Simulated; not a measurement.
# SbTe2O: one candidate of a structure search, part 2 of 3

Aim: relax a trial structure of SbTe2O and see where it ends.

DFT PBE, scalar-relativistic, plane waves, PAW. Earlier steps stand in the parts before.

### 3 Coarse relaxation

The input, input.yaml:

```yaml
crystal:
  lattice:
    - [4.90831285, 0.0, 0.0]
    - [0.0, 4.90831285, 0.0]
    - [0.0, 0.0, 5.53112003]
  atoms:
    - { symbol: Sb, position: [0.0, 0.0, 0.23641521] }
    - { symbol: Te, position: [0.5, 0.0, 0.20305842] }
    - { symbol: Te, position: [0.0, 0.5, 0.20305842] }
    - { symbol: O, position: [0.5, 0.5, 0.08061108] }
basis:
  ecutwfc: 420
kpoints:
  mp_grid: { grid: [4, 4, 4] }
hamiltonian:
  xc: pbe
scf:
  occupations: { method: gaussian, width: 0.1 }
  lower_state_search: "off"
output:
  forces: true
  stress: true
  eigenvalues: true
relax:
  adjacent_minimum: "off"
  f_tol: 0.04
  max_steps: 70
  cell: { stress_tol: 0.4 }
```

Started as:

```sh
$ dft run input.yaml --threads 1 --pin off --max-ram 2560MiB --backend cpu --events-out ev --progress --plain --runs-dir out
```

Output:

```text
Warning: RAYON_NUM_THREADS=1 ignored (pool sized by the plan → 1); use --threads N
Engine: dft, x86_64-unknown-linux-gnu
Pseudopotentials: kind: paw
Pseudopotential: Sb, paw, valence charge 15, recommended cutoff 420 eV (normal), Sb.paw
Pseudopotential: Te, paw, valence charge 16, recommended cutoff 420 eV (normal), Te.paw
Pseudopotential: O, paw, valence charge 6, recommended cutoff 420 eV (normal), O.paw
Functional definition: PBE
  parameter kappa = 0.804
  parameter beta = 0.06672455060314922
  exchange = pbe_x(kappa = kappa, mu = beta*pi^2/3)
  correlation = pbe_c(beta = beta)
Crystal: 4 atoms, lattice volume = 133.253 Å³
Basis set: ecut = 420 eV, 2583 PW (Γ), exchange–correlation on 72×72×80 points (8 copies of the dense FFT grid, shifted against one another)
Bands: 32, of which v1, the nominal top of the filled ones, is band 27 counted from 1 (26 counted from 0)
Symmetry: 8 space group operations
Space group: P4mm (ITA 99), of the structure as read, at distance tolerance 5.1e-5 Å
k-points: 18 of 64 (time reversal used)
Non-local potential: Sb, projectors of the file, l = 0: 2, l = 1: 2, l = 2: 2, l = 3: 2
Non-local potential: Te, projectors of the file, l = 0: 2, l = 1: 2, l = 2: 2, l = 3: 2
Non-local potential: O, projectors of the file, l = 0: 2, l = 1: 2, l = 2: 1
PAW form: soft (Blöchl's): semilocal exchange-correlation on the pseudo side does not see the compensation charge
PAW one-centre angular grid: Sb, 590 points (default); XC on 64 Gauss nodes
PAW one-centre angular grid: Te, 590 points (default); XC on 64 Gauss nodes
PAW one-centre angular grid: O, 110 points (default); XC on 64 Gauss nodes
Initial density: superposition of atomic densities (neutral atoms: chi_scale 0, normalization atom), corrected by the library's trained network
Initial wavefunctions: pseudopotential atomic-orbital guess
Functional: x = pbe(κ = 0.804, μ = 0.2195149727645171), c = pbe(β = 0.06672455060314922)
SCF iter   1: F=—  HF=-21004.125722 eV  |F-HF|=—  |Δ(HF+E_count)|=         —  Δρ=5.16e-3  dr2=4.76e-2  ethr=1.77e-3  ⟨swp⟩=7.7  Hψ=2754  notcnv=0
preconditioner: auto → LDOS  [insulator: Δε(μ)=0.528 eV  Ē_g=9.822 eV  σ=0.100 eV  W_gap=0.71  n_scr=28 (ndim 8)  ℏωp=15.4 eV  f_vac=0.320  D(μ)=2.40/eV (n_scr^D=14)  ε∞_Penn≈3.5  β→1.0]
SCF iter   2: F=—  HF=-21004.120549 eV  |F-HF|=—  |Δ(HF+E_count)|=   5.17e-3  Δρ=2.25e-3  dr2=8.12e-3  ethr=8.97e-5  ⟨swp⟩=2.0  Hψ=1201  notcnv=0  defer=23
SCF iter   3: F=—  HF=-21004.119434 eV  |F-HF|=—  |Δ(HF+E_count)|=   1.11e-3  Δρ=9.95e-4  dr2=1.94e-3  ethr=1.53e-5  ⟨swp⟩=2.0  Hψ=1061  notcnv=0  defer=23
SCF iter   4: F=—  HF=-21004.118874 eV  |F-HF|=—  |Δ(HF+E_count)|=   5.60e-4  Δρ=2.31e-4  dr2=8.96e-5  ethr=3.65e-6  ⟨swp⟩=2.0  Hψ=1030  notcnv=0  defer=23
SCF iter   5: F=—  HF=-21004.118840 eV  |F-HF|=—  |Δ(HF+E_count)|=   3.35e-5  Δρ=8.29e-5  dr2=1.52e-5  ethr=1.69e-7  ⟨swp⟩=2.0  Hψ=851  notcnv=0  defer=23
SCF iter   6: F=—  HF=-21004.118839 eV  |F-HF|=—  |Δ(HF+E_count)|=   1.47e-6  Δρ=3.28e-5  dr2=2.19e-6  ethr=2.86e-8  ⟨swp⟩=2.0  Hψ=850  notcnv=0  defer=23
SCF iter   7: F=—  HF=-21004.118839 eV  |F-HF|=—  |Δ(HF+E_count)|=   3.12e-7  Δρ=8.57e-6  dr2=1.48e-7  ethr=4.12e-9  ⟨swp⟩=2.0  Hψ=818  notcnv=0  defer=23
SCF iter   8: F=-21004.118839 eV  HF=-21004.118839 eV  |F-HF|=3.57e-9  |Δ(HF+E_count)|=   1.81e-8  Δρ=1.85e-6  dr2=6.33e-9  ethr=1.89e-10  ⟨swp⟩=10.6  Hψ=2666  notcnv=0
SCF 1 converged in 8 iterations: F = -21004.118839 eV  dr2 = 6.33e-9
relax step   1: F+E_penalty+E_count = -21004.11883871 eV  Δ(F+E_penalty+E_count) = +0.000e0 eV  max|allowed force component| = 1.783e0 eV/Å  Δτ_max = 0.0000 Å  P = +20.745 GPa  Ω = 133.253 Å³  (8 SCF iters, dr2 threshold 1.00e-7 eV, accepted)
Crystal: 4 atoms, lattice volume = 146.171 Å³
Basis set: ecut = 420 eV, 2883 PW (Γ), exchange–correlation on 72×72×80 points (8 copies of the dense FFT grid, shifted against one another)
Initial density: handed on by an earlier stage of this run
Initial wavefunctions: those handed on with the density
iter 1 solved again at ethr=2.92e-4 eV; its pass at ethr=3.10e-3 eV (dr2=1.55e-1 eV) is discarded
SCF iter   1: F=—  HF=-21006.495730 eV  |F-HF|=—  |Δ(HF+E_count)|=         —  Δρ=1.37e-2  dr2=1.54e-1  ethr=2.92e-4  ⟨swp⟩=1.0  Hψ=3579  notcnv=0
preconditioner: auto → LDOS  [insulator: Δε(μ)=0.315 eV  Ē_g=9.260 eV  σ=0.100 eV  W_gap=0.56  n_scr=28 (ndim 8)  ℏωp=14.7 eV  f_vac=0.330  D(μ)=2.03/eV (n_scr^D=6)  ε∞_Penn≈3.5  β→1.0]
SCF iter   2: F=—  HF=-21006.448045 eV  |F-HF|=—  |Δ(HF+E_count)|=   4.77e-2  Δρ=4.88e-3  dr2=2.59e-2  ethr=2.91e-4  ⟨swp⟩=2.2  Hψ=887  notcnv=0
SCF iter   3: F=—  HF=-21006.440476 eV  |F-HF|=—  |Δ(HF+E_count)|=   7.57e-3  Δρ=8.33e-4  dr2=9.31e-4  ethr=4.89e-5  ⟨swp⟩=2.5  Hψ=1115  notcnv=0  defer=7
SCF iter   4: F=—  HF=-21006.440440 eV  |F-HF|=—  |Δ(HF+E_count)|=   3.54e-5  Δρ=2.95e-4  dr2=1.28e-4  ethr=1.76e-6  ⟨swp⟩=2.0  Hψ=1044  notcnv=0  defer=7
SCF iter   5: F=—  HF=-21006.440325 eV  |F-HF|=—  |Δ(HF+E_count)|=   1.15e-4  Δρ=7.21e-5  dr2=8.83e-6  ethr=2.42e-7  ⟨swp⟩=2.0  Hψ=1035  notcnv=0  defer=7
SCF iter   6: F=—  HF=-21006.440328 eV  |F-HF|=—  |Δ(HF+E_count)|=   2.98e-6  Δρ=2.50e-5  dr2=1.03e-6  ethr=1.67e-8  ⟨swp⟩=2.0  Hψ=963  notcnv=0  defer=7
SCF iter   7: F=-21006.440328 eV  HF=-21006.440328 eV  |F-HF|=3.72e-8  |Δ(HF+E_count)|=   2.21e-7  Δρ=7.88e-6  dr2=1.04e-7  ethr=7.55e-10  ⟨swp⟩=9.8  Hψ=2721  notcnv=0
SCF 2 converged in 7 iterations: F = -21006.440328 eV  dr2 = 1.04e-7
relax step   2: F+E_penalty+E_count = -21006.44032813 eV  Δ(F+E_penalty+E_count) = -2.321e0 eV  max|allowed force component| = 1.828e0 eV/Å  Δτ_max = 0.1100 Å  P = +8.142 GPa  Ω = 146.171 Å³  energy of the carried Pulay correction = -9.152e-3 eV  (7 SCF iters, dr2 threshold 4.00e-7 eV, accepted)
Crystal: 4 atoms, lattice volume = 152.598 Å³
Basis set: ecut = 420 eV, 2987 PW (Γ), exchange–correlation on 72×72×80 points (8 copies of the dense FFT grid, shifted against one another)
iter 1 solved again at ethr=8.39e-5 eV; its pass at ethr=3.10e-3 eV (dr2=4.44e-2 eV) is discarded
SCF iter   1: F=—  HF=-21007.574102 eV  |F-HF|=—  |Δ(HF+E_count)|=         —  Δρ=8.55e-3  dr2=4.51e-2  ethr=8.39e-5  ⟨swp⟩=2.0  Hψ=3307  notcnv=0
preconditioner: auto → LDOS  [metal: Δε(μ)=0.049 eV  Ē_g=8.865 eV  σ=0.100 eV  W_gap=0.27  n_scr=28 (ndim 8)  ℏωp=14.4 eV  f_vac=0.318  D(μ)=3.41/eV (n_scr^D=18)  β→1.0]
SCF iter   2: F=—  HF=-21007.570593 eV  |F-HF|=—  |Δ(HF+E_count)|=   3.51e-3  Δρ=4.81e-3  dr2=3.46e-2  ethr=8.39e-5  ⟨swp⟩=2.5  Hψ=1056  notcnv=0
SCF iter   3: F=—  HF=-21007.563292 eV  |F-HF|=—  |Δ(HF+E_count)|=   7.30e-3  Δρ=1.51e-3  dr2=3.04e-3  ethr=6.54e-5  ⟨swp⟩=2.0  Hψ=883  notcnv=0
SCF iter   4: F=—  HF=-21007.562910 eV  |F-HF|=—  |Δ(HF+E_count)|=   3.81e-4  Δρ=2.44e-4  dr2=1.18e-4  ethr=5.74e-6  ⟨swp⟩=2.0  Hψ=793  notcnv=0
SCF iter   5: F=—  HF=-21007.562859 eV  |F-HF|=—  |Δ(HF+E_count)|=   5.12e-5  Δρ=1.27e-4  dr2=3.86e-5  ethr=2.23e-7  ⟨swp⟩=2.0  Hψ=870  notcnv=0
SCF iter   6: F=—  HF=-21007.562857 eV  |F-HF|=—  |Δ(HF+E_count)|=   2.28e-6  Δρ=4.44e-5  dr2=6.47e-6  ethr=7.29e-8  ⟨swp⟩=2.0  Hψ=813  notcnv=0
SCF iter   7: F=—  HF=-21007.562857 eV  |F-HF|=—  |Δ(HF+E_count)|=   1.74e-7  Δρ=2.05e-5  dr2=1.73e-6  ethr=1.22e-8  ⟨swp⟩=2.7  Hψ=887  notcnv=0
SCF iter   8: F=-21007.562856 eV  HF=-21007.562856 eV  |F-HF|=1.90e-7  |Δ(HF+E_count)|=   3.69e-7  Δρ=8.96e-6  dr2=3.07e-7  ethr=7.55e-10  ⟨swp⟩=4.8  Hψ=2521  notcnv=0
SCF 3 converged in 8 iterations: F = -21007.562856 eV  dr2 = 3.07e-7
relax step   3: F+E_penalty+E_count = -21007.56285612 eV  Δ(F+E_penalty+E_count) = -1.123e0 eV  max|allowed force component| = 1.817e0 eV/Å  Δτ_max = 0.1911 Å  P = +2.714 GPa  Ω = 152.598 Å³  energy of the carried Pulay correction = -1.340e-2 eV  (8 SCF iters, dr2 threshold 4.00e-7 eV, accepted)
[... from here on, the SCF cycles and remarks between the steps are left out ...]
relax step   4: F+E_penalty+E_count = -21008.12938967 eV  Δ(F+E_penalty+E_count) = -5.665e-1 eV  max|allowed force component| = 1.616e0 eV/Å  Δτ_max = 0.1952 Å  P = -0.826 GPa  Ω = 155.657 Å³  energy of the carried Pulay correction = -1.535e-2 eV  (7 SCF iters, dr2 threshold 4.00e-7 eV, accepted)
relax step   5: F+E_penalty+E_count = -21008.64588219 eV  Δ(F+E_penalty+E_count) = -5.165e-1 eV  max|allowed force component| = 1.220e0 eV/Å  Δτ_max = 0.1951 Å  P = -3.536 GPa  Ω = 155.493 Å³  energy of the carried Pulay correction = -1.525e-2 eV  (7 SCF iters, dr2 threshold 4.00e-7 eV, accepted)
relax step   6: F+E_penalty+E_count = -21009.01776344 eV  Δ(F+E_penalty+E_count) = -3.719e-1 eV  max|allowed force component| = 6.231e-1 eV/Å  Δτ_max = 0.2000 Å  P = -4.946 GPa  Ω = 148.983 Å³  energy of the carried Pulay correction = -1.103e-2 eV  (7 SCF iters, dr2 threshold 4.00e-7 eV, accepted)
relax step   7: F+E_penalty+E_count = -21009.34738075 eV  Δ(F+E_penalty+E_count) = -3.296e-1 eV  max|allowed force component| = 2.623e-1 eV/Å  Δτ_max = 0.0499 Å  P = -2.044 GPa  Ω = 132.022 Å³  energy of the carried Pulay correction = +9.186e-4 eV  (7 SCF iters, dr2 threshold 4.00e-7 eV, accepted)
relax step   8: F+E_penalty+E_count = -21009.40475498 eV  Δ(F+E_penalty+E_count) = -5.737e-2 eV  max|allowed force component| = 3.860e-1 eV/Å  Δτ_max = 0.0472 Å  P = +0.657 GPa  Ω = 122.074 Å³  energy of the carried Pulay correction = +8.667e-3 eV  (7 SCF iters, dr2 threshold 4.00e-7 eV, accepted)
relax step   9: F+E_penalty+E_count = -21009.41696552 eV  Δ(F+E_penalty+E_count) = -1.221e-2 eV  max|allowed force component| = 1.860e-1 eV/Å  Δτ_max = 0.0370 Å  P = +0.247 GPa  Ω = 121.666 Å³  energy of the carried Pulay correction = +8.998e-3 eV  (6 SCF iters, dr2 threshold 4.00e-7 eV, accepted)
relax step  10: F+E_penalty+E_count = -21009.42652824 eV  Δ(F+E_penalty+E_count) = -9.563e-3 eV  max|allowed force component| = 2.219e-2 eV/Å  Δτ_max = 0.0681 Å  P = +0.176 GPa  Ω = 118.900 Å³  energy of the carried Pulay correction = +1.127e-2 eV  (7 SCF iters, dr2 threshold 4.00e-7 eV, accepted)
relax step  11: F+E_penalty+E_count = -21009.44086950 eV  Δ(F+E_penalty+E_count) = -1.434e-2 eV  max|allowed force component| = 1.252e-1 eV/Å  Δτ_max = 0.0488 Å  P = -0.005 GPa  Ω = 116.206 Å³  energy of the carried Pulay correction = +1.353e-2 eV  (6 SCF iters, dr2 threshold 4.00e-7 eV, accepted)
relax step  12: F+E_penalty+E_count = -21009.48467718 eV  Δ(F+E_penalty+E_count) = -4.381e-2 eV  max|allowed force component| = 2.329e-1 eV/Å  Δτ_max = 0.1161 Å  P = +0.277 GPa  Ω = 109.284 Å³  energy of the carried Pulay correction = +1.957e-2 eV  (7 SCF iters, dr2 threshold 4.00e-7 eV, accepted)
relax step  13: F+E_penalty+E_count = -21009.53122008 eV  Δ(F+E_penalty+E_count) = -4.654e-2 eV  max|allowed force component| = 3.097e-1 eV/Å  Δτ_max = 0.1287 Å  P = +0.933 GPa  Ω = 102.409 Å³  energy of the carried Pulay correction = +2.592e-2 eV  (7 SCF iters, dr2 threshold 4.00e-7 eV, accepted)
relax step  14: F+E_penalty+E_count = -21009.54209084 eV  Δ(F+E_penalty+E_count) = -1.087e-2 eV  max|allowed force component| = 1.827e-1 eV/Å  Δτ_max = 0.0692 Å  P = +0.243 GPa  Ω = 101.088 Å³  energy of the carried Pulay correction = +2.718e-2 eV  (6 SCF iters, dr2 threshold 4.00e-7 eV, accepted)
relax step  15: F+E_penalty+E_count = -21009.54310899 eV  Δ(F+E_penalty+E_count) = -1.018e-3 eV  max|allowed force component| = 4.576e-2 eV/Å  Δτ_max = 0.0299 Å  P = -0.601 GPa  Ω = 103.157 Å³  energy of the carried Pulay correction = +2.521e-2 eV  (6 SCF iters, dr2 threshold 4.00e-7 eV, accepted)
relax step  16: F+E_penalty+E_count = -21009.54766454 eV  Δ(F+E_penalty+E_count) = -4.556e-3 eV  max|allowed force component| = 7.324e-2 eV/Å  Δτ_max = 0.0807 Å  P = +0.165 GPa  Ω = 100.692 Å³  energy of the carried Pulay correction = +2.756e-2 eV  (6 SCF iters, dr2 threshold 4.00e-7 eV, accepted)
relax step  17: F+E_penalty+E_count = -21009.54852679 eV  Δ(F+E_penalty+E_count) = -8.623e-4 eV  max|allowed force component| = 1.484e-2 eV/Å  Δτ_max = 0.0397 Å  P = +0.028 GPa  Ω = 101.611 Å³  energy of the carried Pulay correction = +2.668e-2 eV  (5 SCF iters, dr2 threshold 3.35e-7 eV, accepted)
Basis set: ecut = 420 eV, 1995 PW (Γ), exchange–correlation on 72×72×60 points (8 copies of the dense FFT grid, shifted against one another)
Initial wavefunctions: pseudopotential atomic-orbital guess (no wavefunctions were taken with the density)
iter 1 solved again at ethr=1.40e-7 eV; its pass at ethr=3.10e-3 eV (dr2=7.42e-5 eV) is discarded
SCF iter   1: F=—  HF=-21009.541128 eV  |F-HF|=—  |Δ(HF+E_count)|=         —  Δρ=3.54e-4  dr2=1.84e-5  ethr=1.40e-7  ⟨swp⟩=3.6  Hψ=4112  notcnv=0
preconditioner: auto → Resta (q_TF=auto, 2.448 Å⁻¹)  ε∞=4.9  [insulator: Δε(μ)=0.297 eV  Ē_g=8.989 eV  σ=0.100 eV  W_gap=0.52  n_scr=26 (ndim 8)  ℏωp=17.7 eV  f_vac=0.073  D(μ)=0.39/eV (n_scr^D=0)  ε∞_Penn≈4.9]
SCF iter   2: F=—  HF=-21009.541163 eV  |F-HF|=—  |Δ(HF+E_count)|=   3.49e-5  Δρ=1.80e-4  dr2=1.07e-5  ethr=3.47e-8  ⟨swp⟩=2.0  Hψ=778  notcnv=0
SCF iter   3: F=—  HF=-21009.541177 eV  |F-HF|=—  |Δ(HF+E_count)|=   1.40e-5  Δρ=9.43e-5  dr2=2.26e-6  ethr=2.01e-8  ⟨swp⟩=2.0  Hψ=767  notcnv=0
SCF iter   4: F=—  HF=-21009.541181 eV  |F-HF|=—  |Δ(HF+E_count)|=   3.54e-6  Δρ=8.80e-6  dr2=3.22e-8  ethr=4.27e-9  ⟨swp⟩=2.0  Hψ=776  notcnv=0
SCF iter   5: F=—  HF=-21009.541181 eV  |F-HF|=—  |Δ(HF+E_count)|=   5.11e-8  Δρ=2.28e-6  dr2=6.91e-9  ethr=6.08e-11  ⟨swp⟩=2.0  Hψ=783  notcnv=0
SCF iter   6: F=-21009.541181 eV  HF=-21009.541181 eV  |F-HF|=1.01e-9  |Δ(HF+E_count)|=   8.64e-9  Δρ=5.95e-7  dr2=7.19e-10  ethr=4.83e-12  ⟨swp⟩=5.8  Hψ=2210  notcnv=0
SCF 18 converged in 6 iterations: F = -21009.541181 eV  dr2 = 7.19e-10
relax step  18: F+E_penalty+E_count = -21009.54118078 eV  Δ(F+E_penalty+E_count) = +7.346e-3 eV  max|allowed force component| = 1.512e-2 eV/Å  Δτ_max = 0.0000 Å  P = -0.089 GPa  Ω = 101.611 Å³  stress off target by 1.56e-1 GPa  SCF on the basis re-selected at this cell (its energy is not comparable with the rows above)  (6 SCF iters)
basis re-selected at this cell: Δ(F+E_penalty+E_count) = +7.346e-3 eV, ΔP = -0.117 GPa vs the last step (what re-selecting the basis moved, of the pressure what is left beyond the Pulay correction that the steps carried, after the strain that the cell walked since its last selection, with what the two solves' SCF thresholds leave and, on support functions, any second-order correction that the steps lacked; it is no measure of the basis error at this ecutwfc). The dense FFT grid was sized anew with the basis: this SCF ran on 36×36×30 points, the steps before it on 36×36×40, so part of this shift can come from that change (see relax.cell in the input reference). This SCF's stress stands 1.56e-1 GPa from its target on what of the cell is left free (relax.cell.stress_tol is 4.00e-1 GPa) and its largest allowed force component is 1.51e-2 eV/Å (relax.f_tol is 4.00e-2 eV/Å): within both
SCF converged after 6 iterations
Free energy (F): -21009.541181 eV
Harris-Foulkes:  -21009.541181 eV  (|F-HF|=1.01e-9)
Internal energy: -21009.539236 eV  (E = F + TS)
E sigma→0 (E₀):  -21009.540208 eV
Entropy (-TS):   -0.001945 eV (-0.486 meV/atom)
Fermi energy:    9.253180 eV
--- Per-component energies (eV) ---
  E_band       = -689.963330
  E_kinetic    = 738.678909
  E_local      = -4459.227168  (includes V_loc(G=0)·N_el)
  E_nonlocal   = -211.932223
  E_hartree    = 2462.720350
  E_xc         = -460.171345
  E_vxc        = -397.667240  (∫ρ·V_xc dr)
  E_paw        = -14054.920172  (= ΣΔE_a)
  E_vpaw       = -1285.258743  (= ΣTr[D̂ρ^β])
  E_aug_tail   = 0.001929  (compensation charges beyond the density's cutoff)
  E_ewald      = -5024.689515
  E_smearing   = -0.001945  (= −TS)
  E_closure    = 0.000000  (closes the sum)
  Σ components = -21009.541181   (vs F -21009.541181, Δ=0.00e0)
--- Forces (eV/Å), atoms counted from 1 ---
  atom   1  Sb    -0.00000000    -0.00000000     0.01511756
  atom   2  Te    -0.00000000    -0.00000000    -0.01024507
  atom   3  Te     0.00000000     0.00000000    -0.01024507
  atom   4  O      0.00000000     0.00000000     0.00537366
  max |Σ_I F_I| component: 1.07e-6 eV/Å
--- Stress (GPa, compression-positive) ---
       -0.054929       0.000000      -0.000000
        0.000000      -0.054929       0.000000
       -0.000000       0.000000      -0.156009
  P = ⅓ Tr σ = -0.0886 GPa (-0.886 kbar)
--- Band table (eV; the first three rows and the last of 18) ---
  k-point 0: bands = ["-28.0826", "-28.0779", "-28.0593", "-28.0422", "-28.0052", "-28.0052", "-27.9128", "-27.9099", "-27.9099", "-27.8978", "-20.1324", "-20.1273", "-20.1273", "-20.1197", "-20.1187", "-8.6414", "-3.1743", "-0.7417", "2.1934", "2.9670", "2.9670", "5.3184", "6.3316", "6.3316", "7.8432", "9.1093", "10.9819", "12.2355", "12.2355", "12.9832", "12.9832", "13.6448"]
  k-point 1: bands = ["-28.0826", "-28.0778", "-28.0592", "-28.0422", "-28.0053", "-28.0053", "-27.9122", "-27.9100", "-27.9100", "-27.8972", "-20.1303", "-20.1283", "-20.1283", "-20.1197", "-20.1186", "-8.6229", "-2.8574", "-0.6371", "1.0097", "3.1059", "3.1059", "5.8572", "6.6110", "6.6110", "8.0088", "8.1171", "10.3869", "10.3869", "10.8796", "13.0960", "13.0960", "13.8678"]
  k-point 2: bands = ["-28.0826", "-28.0777", "-28.0591", "-28.0422", "-28.0055", "-28.0055", "-27.9116", "-27.9101", "-27.9101", "-27.8967", "-20.1293", "-20.1293", "-20.1282", "-20.1197", "-20.1185", "-8.6045", "-2.3679", "-0.5247", "-0.0952", "3.2523", "3.2523", "6.1667", "7.1429", "7.1429", "7.3648", "8.5784", "8.9052", "8.9052", "9.5957", "13.2519", "13.2519", "15.0468"]
  k-point 17: bands = ["-28.0698", "-28.0698", "-28.0609", "-28.0609", "-28.0092", "-28.0018", "-27.9143", "-27.9064", "-27.9031", "-27.9031", "-20.1299", "-20.1299", "-20.1279", "-20.1200", "-20.1161", "-8.4137", "-2.1147", "-2.1147", "-0.0238", "3.2000", "4.8118", "4.8118", "6.5902", "7.0583", "7.0583", "7.7835", "10.5582", "10.9502", "13.2354", "13.2354", "13.3960", "13.7912"]
--- Relaxed structure (17 steps of the walk, 17 accepted, 1 SCFs on fresh bases) ---
  F+E_penalty+E_count = -21009.54118078 eV   max|allowed force component| = 1.512e-2 eV/Å   (the final SCF, on the basis selected at the relaxed cell)
  cell:  # Å, volume = 101.6107 Å³
    - [4.852540597064276, 1.1104477294344393e-33, -4.580596883917063e-33]
    - [3.7014924314481313e-34, 4.852540597064276, 0.0]
    - [-5.161820761687848e-33, 0.0, 4.315201222080421]
  atoms:
    - { symbol: Sb, position: [-3.3045858620006786e-34, 1.6472184286297693e-83, 0.49510445944537324] }
    - { symbol: Te, position: [0.5, -1.7532670228509229e-68, 0.07202535020910393] }
    - { symbol: Te, position: [1.486757090046687e-33, 0.5, 0.07202535020910393] }
    - { symbol: O, position: [0.5, 0.5, 0.08398797013641858] }
```

Run time: 54 s. Hardware: 1 thread of AMD EPYC 9R45 (Zen 5), shared host; peak memory 0.46 GiB.

Relaxation path:

| step | E - E(step 1) (eV/cell) | largest force component (eV/Å) | pressure (GPa) | volume (Å³) |
| --- | --- | --- | --- | --- |
| 1 | 0.0000 | 1.7829 | 20.74 | 133.25 |
| 2 | -2.3215 | 1.8280 | 8.14 | 146.17 |
| 3 | -3.4440 | 1.8170 | 2.71 | 152.60 |
| 4 | -4.0106 | 1.6156 | -0.83 | 155.66 |
| 5 | -4.5270 | 1.2198 | -3.54 | 155.49 |
| 6 | -4.8989 | 0.6231 | -4.95 | 148.98 |
| 7 | -5.2285 | 0.2623 | -2.04 | 132.02 |
| 8 | -5.2859 | 0.3860 | 0.66 | 122.07 |
| 9 | -5.2981 | 0.1860 | 0.25 | 121.67 |
| 10 | -5.3077 | 0.0222 | 0.18 | 118.90 |
| 11 | -5.3220 | 0.1252 | -0.01 | 116.21 |
| 12 | -5.3658 | 0.2329 | 0.28 | 109.28 |
| 13 | -5.4124 | 0.3097 | 0.93 | 102.41 |
| 14 | -5.4233 | 0.1827 | 0.24 | 101.09 |
| 15 | -5.4243 | 0.0458 | -0.60 | 103.16 |
| 16 | -5.4288 | 0.0732 | 0.17 | 100.69 |
| 17 | -5.4297 | 0.0148 | 0.03 | 101.61 |
| 18 | -5.4223 | 0.0151 | -0.09 | 101.61 |

Step 1 is the start. Step 18 repeats the geometry before it on a plane-wave basis chosen anew for that cell, so its energy need not be comparable with the rows above.

|  | before | after | change |
| --- | --- | --- | --- |
| a (Å) | 4.908 | 4.853 | -1.1 % |
| b (Å) | 4.908 | 4.853 | -1.1 % |
| c (Å) | 5.531 | 4.315 | -22.0 % |
| volume (Å³/atom) | 33.31 | 25.40 | -23.7 % |
| shortest distance (Å) | 2.461 | 2.427 | -1.4 % |
| space group (0.01 Å) | P4mm | P4mm | same |

The run keeps the 8 symmetry operations of the start, so it could not have lowered the symmetry.

[end of part 2 of 3]
